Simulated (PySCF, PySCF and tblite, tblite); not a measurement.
**C₃H₁₀BNO: a path driven as rotation about a bond, and NMR exchange**

Aim: the barrier and rate of rotation about a bond in C₃H₁₀BNO (`CNB(C)OC`), and what it does to NMR lines.

Programs: PySCF 2.14.0 with density-fitted response routines of our own, and tblite 0.8.0. All values are computed, except where a source is named. Atoms count from 0 throughout.

## (1) The starting structure

16 atoms, charge 0, multiplicity 1; geometry from: force field or distance geometry start.

Bonds of the start (Å): B2–C3 1.58, B2–O4 1.47, C0–H6 1.12, C0–H7 1.12, C0–H8 1.12, C0–N1 1.46, C3–H10 1.12, C3–H11 1.12, C3–H12 1.09, C5–H13 1.11, C5–H14 1.12, C5–H15 1.11, N1–B2 1.55, N1–H9 1.04, O4–C5 1.41.

## (2) GFN2-xTB relaxation, start minimum

What the job is given:

```
{"job": {"xc": "GFN2-xTB", "basis": "xTB", "kind": "relax"}, "charge": 0, "multiplicity": 1}
C     -1.980000     1.030300     0.301500
N     -0.986200     0.443700    -0.585500
B      0.069200    -0.319100     0.261700
C      0.205900    -1.887400     0.115700
O      0.919600     0.419900     1.208800
C      2.072500     0.842500     0.516100
H     -2.748400     1.558700    -0.319300
H     -1.519000     1.791900     0.980300
H     -2.501900     0.250100     0.906700
H     -1.471800    -0.253300    -1.187500
H     -0.759100    -2.381000     0.385700
H      0.995900    -2.262800     0.811000
H      0.472400    -2.152300    -0.910000
H      2.725800     1.396900     1.229100
H      1.828100     1.551700    -0.311400
H      2.669500    -0.020800     0.156000
```

Started as:

```
> OMP_NUM_THREADS=1 python ens_run.py task.json out
```

The driver reads the study from task.json and runs its stages one after another.

Standard output:

```text
step      E/eV     max force
  0    -537.26571    3.017
  1    -537.54442    1.959
  2    -537.69245    1.131
  3    -537.73474    0.711
  4    -537.77401    0.516
  5    -537.79549    0.539
  6    -537.85105    0.664
  7    -537.87920    0.525
  8    -537.90679    0.443
  9    -537.93196    0.463
 10    -537.96158    0.561
 11    -537.99713    0.622
 12    -538.04066    0.535
 13    -538.08422    0.519
 14    -538.12896    0.607
 15    -538.18575    0.778
 16    -538.24847    0.728
 17    -538.29641    0.728
 18    -538.33253    0.590
 19    -538.38584    0.549
 20    -538.45900    0.576
 21    -538.53070    0.497
 22    -538.57670    0.594
 23    -538.59829    0.416
 24    -538.62082    0.443
 25    -538.63598    0.315
 26    -538.65487    0.339
 27    -538.66729    0.342
 28    -538.67659    0.456
 29    -538.68264    0.223
 30    -538.68766    0.190
 31    -538.69647    0.208
 32    -538.69950    0.110
 33    -538.70189    0.108
 34    -538.70307    0.114
 35    -538.70483    0.159
 36    -538.70667    0.127
 37    -538.70837    0.105
 38    -538.70997    0.093
 39    -538.71231    0.141
 40    -538.71571    0.169
 41    -538.71923    0.143
 42    -538.72175    0.125
 43    -538.72344    0.104
 44    -538.72505    0.123
 45    -538.72657    0.104
 46    -538.72746    0.054
 47    -538.72785    0.047
 48    -538.72812    0.039
 49    -538.72846    0.047
 50    -538.72890    0.046
 51    -538.72932    0.042
 52    -538.72965    0.048
 53    -538.72989    0.043
 54    -538.73012    0.046
 55    -538.73033    0.036
 56    -538.73054    0.034
 57    -538.73076    0.039
 58    -538.73101    0.045
 59    -538.73135    0.050
 60    -538.73188    0.064
 61    -538.73264    0.083
 62    -538.73359    0.081
 63    -538.73459    0.091
 64    -538.73565    0.106
 65    -538.73691    0.112
 66    -538.73850    0.110
 67    -538.73992    0.104
 68    -538.74014    0.125
 69    -538.74154    0.067
 70    -538.74204    0.048
 71    -538.74280    0.065
 72    -538.74340    0.062
 73    -538.74398    0.060
 74    -538.74436    0.042
 75    -538.74466    0.056
 76    -538.74498    0.065
 77    -538.74535    0.060
 78    -538.74579    0.034
 79    -538.74602    0.036
 80    -538.74629    0.043
 81    -538.74674    0.052
 82    -538.74717    0.042
 83    -538.74749    0.038
 84    -538.74771    0.042
 85    -538.74794    0.047
 86    -538.74821    0.051
 87    -538.74848    0.044
 88    -538.74870    0.036
 89    -538.74884    0.030
 90    -538.74893    0.021
 91    -538.74899    0.014
 92    -538.74903    0.013
 93    -538.74906    0.013
 94    -538.74909    0.014
 95    -538.74912    0.015
 96    -538.74916    0.016
 97    -538.74920    0.020
 98    -538.74924    0.022
 99    -538.74929    0.016
100    -538.74933    0.016
101    -538.74936    0.015
102    -538.74939    0.014
103    -538.74942    0.014
104    -538.74947    0.018
105    -538.74953    0.022
106    -538.74961    0.026
107    -538.74969    0.029
108    -538.74978    0.035
109    -538.74988    0.031
110    -538.75001    0.021
111    -538.75006    0.013
112    -538.75010    0.013
113    -538.75012    0.011
114    -538.75014    0.010
115    -538.75016    0.010
116    -538.75018    0.010
117    -538.75020    0.010
118    -538.75023    0.014
119    -538.75026    0.016
120    -538.75028    0.013
121    -538.75031    0.012
122    -538.75033    0.012
123    -538.75035    0.009
124    -538.75036    0.010
125    -538.75038    0.010
126    -538.75040    0.012
127    -538.75043    0.014
128    -538.75047    0.016
129    -538.75051    0.014
130    -538.75055    0.014
131    -538.75059    0.017
132    -538.75064    0.020
133    -538.75068    0.024
134    -538.75072    0.018
135    -538.75074    0.011
136    -538.75076    0.012
137    -538.75078    0.014
138    -538.75079    0.015
139    -538.75081    0.008
140    -538.75082    0.008
141    -538.75083    0.008
142    -538.75084    0.010
143    -538.75085    0.009
144    -538.75087    0.010
145    -538.75088    0.012
146    -538.75090    0.009
147    -538.75092    0.012
148    -538.75095    0.016
149    -538.75099    0.019
150    -538.75104    0.024
151    -538.75113    0.036
152    -538.75130    0.048
153    -538.75159    0.056
154    -538.75197    0.079
155    -538.75174    0.101
156    -538.75261    0.110
157    -538.75198    0.053
158    -538.75329    0.044
159    -538.75365    0.061
160    -538.75403    0.054
161    -538.75506    0.126
162    -538.75531    0.091
163    -538.75619    0.056
164    -538.75670    0.102
165    -538.75737    0.095
166    -538.75842    0.064
167    -538.75892    0.076
168    -538.75953    0.102
169    -538.75939    0.096
170    -538.76040    0.053
171    -538.76060    0.049
172    -538.76116    0.062
173    -538.76157    0.058
174    -538.76219    0.064
175    -538.76282    0.047
176    -538.76321    0.105
177    -538.76382    0.046
178    -538.76409    0.032
179    -538.76432    0.033
180    -538.76448    0.030
181    -538.76477    0.035
182    -538.76499    0.032
183    -538.76525    0.048
184    -538.76556    0.041
185    -538.76589    0.043
186    -538.76627    0.038
187    -538.76647    0.036
188    -538.76676    0.048
189    -538.76691    0.047
190    -538.76708    0.071
191    -538.76729    0.035
192    -538.76756    0.034
193    -538.76768    0.033
194    -538.76777    0.023
195    -538.76782    0.017
196    -538.76789    0.021
197    -538.76795    0.024
198    -538.76799    0.014
199    -538.76803    0.015
200    -538.76807    0.015
201    -538.76810    0.016
202    -538.76812    0.010
203    -538.76813    0.007
204    -538.76814    0.005
205    -538.76814    0.004
206    -538.76814    0.004
207    -538.76815    0.004
208    -538.76815    0.002
```

Gain 1.502 eV; displacement 0.81 Å root mean square.

## (3) Relaxed scan, rotation

What the job is given:

```
{"job": {"xc": "GFN2-xTB", "basis": "xTB", "coordinate": [["t", [1, 2, 4, 5], 0.5], ["t", [3, 2, 4, 5], 0.5]], "kind": "drive"}, "charge": 0, "multiplicity": 1}
C     -2.131841     1.196895     0.210634
N     -1.464585    -0.082101     0.125301
B     -0.083752    -0.304108     0.187704
C      0.494915    -1.789783     0.075534
O      0.702613     0.805871     0.345407
C      2.098805     0.734370     0.423209
H     -2.706256     1.401700    -0.697848
H     -1.374603     1.966294     0.332153
H     -2.813224     1.228415     1.066206
H     -2.100182    -0.855182     0.010266
H     -0.290810    -2.530928    -0.041722
H      1.069065    -2.058434     0.960590
H      1.167715    -1.888593    -0.774641
H      2.420858     0.131720     1.278577
H      2.475642     1.752021     0.543302
H      2.528043     0.300787    -0.485747
```

Standard output:

```text
point  coordinate     E/eV
  0    -75.400     -538.74345
  1    -60.800     -538.67557
  2    -46.000     -538.57568
  3    -30.900     -538.46594
  4    -15.600     -538.40396
  5     -0.100     -538.36458
  6     15.300     -538.37499
  7     30.500     -538.42436
  8     45.600     -538.49932
  9     60.500     -538.56261
 10     75.200     -538.60620
 11     89.900     -538.61482
```

The highest point is number 5, 8.7 kcal/mol above the first.

## (4) Nudged elastic band, leg 1

Changed since step 3:

```diff
@@ -1,2 +1,2 @@
-{"job": {"xc": "GFN2-xTB", "basis": "xTB", "coordinate": [["t", [1, 2, 4, 5], 0.5], ["t", [3, 2, 4, 5], 0.5]], "kind": "drive"}, "charge": 0, "multiplicity": 1}
+{"job": {"xc": "GFN2-xTB", "basis": "xTB", "kind": "neb"}, "charge": 0, "multiplicity": 1}
 C     -2.131841     1.196895     0.210634
```

Standard output:

```text
image   E - E0 / eV
  0       0.0000
  1       0.0675
  2       0.2958
  3       0.4052
  4       0.1574
  5       0.1458
  6       0.1386
```

The highest point is number 3, 9.3 kcal/mol above the first.

## (5) Saddle search, leg 1

What the job is given:

```
{"job": {"xc": "GFN2-xTB", "basis": "xTB", "kind": "saddle"}, "charge": 0, "multiplicity": 1}
C     -1.742371     1.242849    -0.120003
N     -1.237298    -0.111031    -0.189486
B      0.013935    -0.600965     0.199957
C      0.292914    -2.173328     0.128916
O      0.989306     0.218985     0.736549
C      1.838644     1.092050     0.055303
H     -1.999133     1.620128    -1.115298
H     -0.982620     1.883816     0.319879
H     -2.639266     1.287658     0.505061
H     -1.940818    -0.763436    -0.502399
H     -0.577549    -2.761626    -0.147149
H      0.658797    -2.539222     1.084525
H      1.076070    -2.377909    -0.599202
H      2.709638     0.543712    -0.330890
H      2.191966     1.847536     0.762190
H      1.347786     1.590783    -0.787954
```

Standard output:

```text
step      E/eV     max force
  0    -538.36299   0.0457
  1    -538.36513   0.0893
  2    -538.36369   0.0364
  3    -538.36415   0.0423
  4    -538.36372   0.0997
  5    -538.36408   0.0213
  6    -538.36392   0.0186
  7    -538.36411   0.0401
  8    -538.36394   0.0114
  9    -538.36416   0.0151
 10    -538.36434   0.0191
 11    -538.36446   0.0093
 12    -538.36449   0.0078
 13    -538.36449   0.0024
lowest wavenumbers (cm-1): -147.3 63.5 125.0 141.1 174.0 185.3
```

Point group C1; 1 imaginary mode, 147i cm⁻¹, carried by O4, C5, H13, H15. Steps downhill from it reached both ends.

## (6) DFT refinement, start: B3LYP-D3(BJ)/def2-SVP

What the job is given:

```
{"job": {"xc": "B3LYP", "basis": "def2-SVP", "kind": "refine"}, "charge": 0, "multiplicity": 1}
C     -2.131841     1.196895     0.210634
N     -1.464585    -0.082101     0.125301
B     -0.083752    -0.304108     0.187704
C      0.494915    -1.789783     0.075534
O      0.702613     0.805871     0.345407
C      2.098805     0.734370     0.423209
H     -2.706256     1.401700    -0.697848
H     -1.374603     1.966294     0.332153
H     -2.813224     1.228415     1.066206
H     -2.100182    -0.855182     0.010266
H     -0.290810    -2.530928    -0.041722
H      1.069065    -2.058434     0.960590
H      1.167715    -1.888593    -0.774641
H      2.420858     0.131720     1.278577
H      2.475642     1.752021     0.543302
H      2.528043     0.300787    -0.485747
```

Standard output:

```text
step      E/eV     max force
  0     -7485.21106   0.7831
  1     -7485.25440   0.1477
  2     -7485.25547   0.0263
  3     -7485.25544   0.0262
  4     -7485.25552   0.0099
```

It took 48 s on 1 thread of AMD EPYC 7R13, shared host; peak memory 0.56 GiB.

Gain 0.044 eV; displacement 0.03 Å root mean square.

**DFT refinement, saddle of leg 1: B3LYP-D3(BJ)/def2-SVP**

What the job is given:

```
{"job": {"xc": "B3LYP", "basis": "def2-SVP", "kind": "refine"}, "charge": 0, "multiplicity": 1}
C     -1.747214     1.235890    -0.113311
N     -1.257174    -0.123838    -0.176270
B     -0.002784    -0.583338     0.226730
C      0.334290    -2.142440     0.140256
O      0.907986     0.311862     0.781489
C      1.815911     1.065346     0.034597
H     -1.922254     1.639095    -1.115929
H     -1.005511     1.848285     0.393906
H     -2.683607     1.284362     0.448077
H     -1.948964    -0.772011    -0.521531
H     -0.497417    -2.738076    -0.226281
H      0.615036    -2.526349     1.117987
H      1.184078    -2.320332    -0.516165
H      2.554195     0.421283    -0.461271
H      2.338088     1.733152     0.723032
H      1.315340     1.667109    -0.735315
```

Standard output:

```text
step      E/eV     max force
  0     -7484.91042   0.8108
  1     -7484.95550   0.2502
  2     -7484.95942   0.1045
  3     -7484.95534   0.2235
  4     -7484.95970   0.0444
  5     -7484.95929   0.0729
  6     -7484.95883   0.0882
  7     -7484.95933   0.0562
  8     -7484.95940   0.0773
  9     -7484.95896   0.0859
 10     -7484.95935   0.0948
 11     -7484.95971   0.0446
 12     -7484.95967   0.0361
 13     -7484.95843   0.1209
 14     -7484.95976   0.0250
 15     -7484.95979   0.0110
```

Wall time 2.3 min (1 thread of AMD EPYC 7R13, shared host); peak memory 0.61 GiB.

The energy fell by 0.049 eV, and the atoms moved 0.10 Å (root mean square).

## (7) DFT refinement, end: B3LYP-D3(BJ)/def2-SVP

What the job is given:

```
{"job": {"xc": "B3LYP", "basis": "def2-SVP", "kind": "refine"}, "charge": 0, "multiplicity": 1}
C     -1.575131     1.252496     0.138734
N     -1.101369    -0.113099     0.207473
B      0.174491    -0.708545     0.252349
C      0.216053    -2.307656     0.324843
O      1.393711    -0.114317     0.243886
C      1.714582     1.248137     0.199572
H     -2.234210     1.385422    -0.725644
H     -0.745807     1.944809     0.043393
H     -2.141054     1.513262     1.040324
H     -1.878144    -0.756382     0.240729
H     -0.281605    -2.758745    -0.530657
H     -0.285285    -2.678266     1.216197
H      1.236593    -2.676018     0.344422
H      2.803876     1.325117     0.248648
H      1.288180     1.791160     1.049210
H      1.375673     1.710537    -0.733410
```

Standard output:

```text
step      E/eV     max force
  0     -7484.98940   1.0739
  1     -7485.03844   0.2938
  2     -7485.03991   0.1262
  3     -7485.03809   0.2775
  4     -7485.04060   0.0448
  5     -7485.04032   0.1608
  6     -7485.03959   0.2614
  7     -7485.04141   0.0324
  8     -7485.04100   0.2203
  9     -7485.04208   0.0202
 10     -7485.04258   0.0332
 11     -7485.04245   0.2649
 12     -7485.04356   0.0540
 13     -7485.04417   0.0638
 14     -7485.04448   0.2704
 15     -7485.04574   0.0544
 16     -7485.04660   0.0583
 17     -7485.04793   0.2192
 18     -7485.04934   0.0622
 19     -7485.05085   0.0932
 20     -7485.05132   0.2494
 21     -7485.05281   0.0863
 22     -7485.05252   0.1710
 23     -7485.05472   0.1376
 24     -7485.05529   0.1617
```

Run time: 3.8 min. Hardware: 1 thread of AMD EPYC 7R13, shared host; peak memory 0.56 GiB.

Why it failed: The run ended before it met its thresholds. Numbers from the part that failed are no properties of the molecule.

## (8) Shieldings, start: PBE0/pcSseg-1

What the job is given:

```
{"job": {"kind": "nmr", "xc": "PBE0", "basis": "pcSseg-1", "pop": false}, "charge": 0, "multiplicity": 1}
C     -2.131841     1.196895     0.210634
N     -1.464585    -0.082101     0.125301
B     -0.083752    -0.304108     0.187704
C      0.494915    -1.789783     0.075534
O      0.702613     0.805871     0.345407
C      2.098805     0.734370     0.423209
H     -2.706256     1.401700    -0.697848
H     -1.374603     1.966294     0.332153
H     -2.813224     1.228415     1.066206
H     -2.100182    -0.855182     0.010266
H     -0.290810    -2.530928    -0.041722
H      1.069065    -2.058434     0.960590
H      1.167715    -1.888593    -0.774641
H      2.420858     0.131720     1.278577
H      2.475642     1.752021     0.543302
H      2.528043     0.300787    -0.485747
```

Standard output:

```text
coarse grid: 12696 points
cycle   1  E = -274.7593714158  dE =  5.600e-01  |g| = 6.689e-01  |ddm| = 3.240e+00
cycle   2  E = -274.6871364994  dE =  7.223e-02  |g| = 9.262e-01  |ddm| = 1.240e+00
cycle   3  E = -274.8505956218  dE = -1.635e-01  |g| = 1.104e-01  |ddm| = 7.809e-01
cycle   4  E = -274.8527437901  dE = -2.148e-03  |g| = 3.517e-02  |ddm| = 8.814e-02
cycle   5  E = -274.8529919588  dE = -2.482e-04  |g| = 1.004e-02  |ddm| = 2.705e-02
cycle   6  E = -274.8530105192  dE = -1.856e-05  |g| = 3.312e-03  |ddm| = 7.570e-03
cycle   7  E = -274.8530128194  dE = -2.300e-06  |g| = 3.500e-04  |ddm| = 2.161e-03
final grid: 120752 points
cycle   8  E = -274.8939989099  dE = -3.577e-05  |g| = 1.068e-02  |ddm| = 2.341e-02
cycle   9  E = -274.8939817147  dE =  1.720e-05  |g| = 1.448e-02  |ddm| = 1.517e-02
cycle  10  E = -274.8940227468  dE = -4.103e-05  |g| = 1.782e-03  |ddm| = 8.895e-03
cycle  11  E = -274.8940234048  dE = -6.580e-07  |g| = 9.035e-05  |ddm| = 1.327e-03
cycle  12  E = -274.8940234062  dE = -1.392e-09  |g| = 5.324e-05  |ddm| = 1.265e-04
cycle  13  E = -274.8940234069  dE = -6.816e-10  |g| = 1.241e-05  |ddm| = 5.337e-05
converged SCF energy = -274.8940234069

GIAO shielding tensors (ppm)
atom      isotropic    diamagn.    paramagn.     s11        s22        s33       span
  0 C      157.642     243.944     -86.302    131.509    155.396    186.022     54.512
  1 N      178.536     322.680    -144.144    115.518    194.855    225.235    109.717
  2 B       71.296     195.893    -124.597     50.415     67.670     95.804     45.389
  3 C      188.461     254.933     -66.472    185.319    186.622    193.441      8.122
  4 O      248.280     397.013    -148.733     94.379    289.803    360.658    266.279
  5 C      131.924     243.118    -111.195    107.011    107.384    181.376     74.365
  6 H       29.213      28.435       0.778     24.058     27.187     36.393     12.335
  7 H       28.082      30.205      -2.123     23.052     29.373     31.821      8.769
  8 H       29.212      27.939       1.273     24.058     27.185     36.392     12.334
  9 H       29.226      34.214      -4.988     21.265     30.843     35.570     14.305
 10 H       31.930      32.468      -0.538     27.442     30.512     37.835     10.393
 11 H       31.489      31.727      -0.238     27.285     29.502     37.680     10.395
 12 H       31.488      32.259      -0.771     27.296     29.481     37.686     10.390
 13 H       27.990      29.414      -1.425     24.201     26.032     33.735      9.534
 14 H       27.744      28.239      -0.495     23.555     25.997     33.681     10.125
 15 H       27.993      29.807      -1.814     24.200     26.052     33.728      9.528
```

Run time: 11 s. Hardware: 1 thread of AMD EPYC 7R13, shared host; peak memory 0.74 GiB.

In short: HOMO -6.72 eV, LUMO 1.50 eV; dipole 0.40 D.

(Part 1 of 2 ends here.)
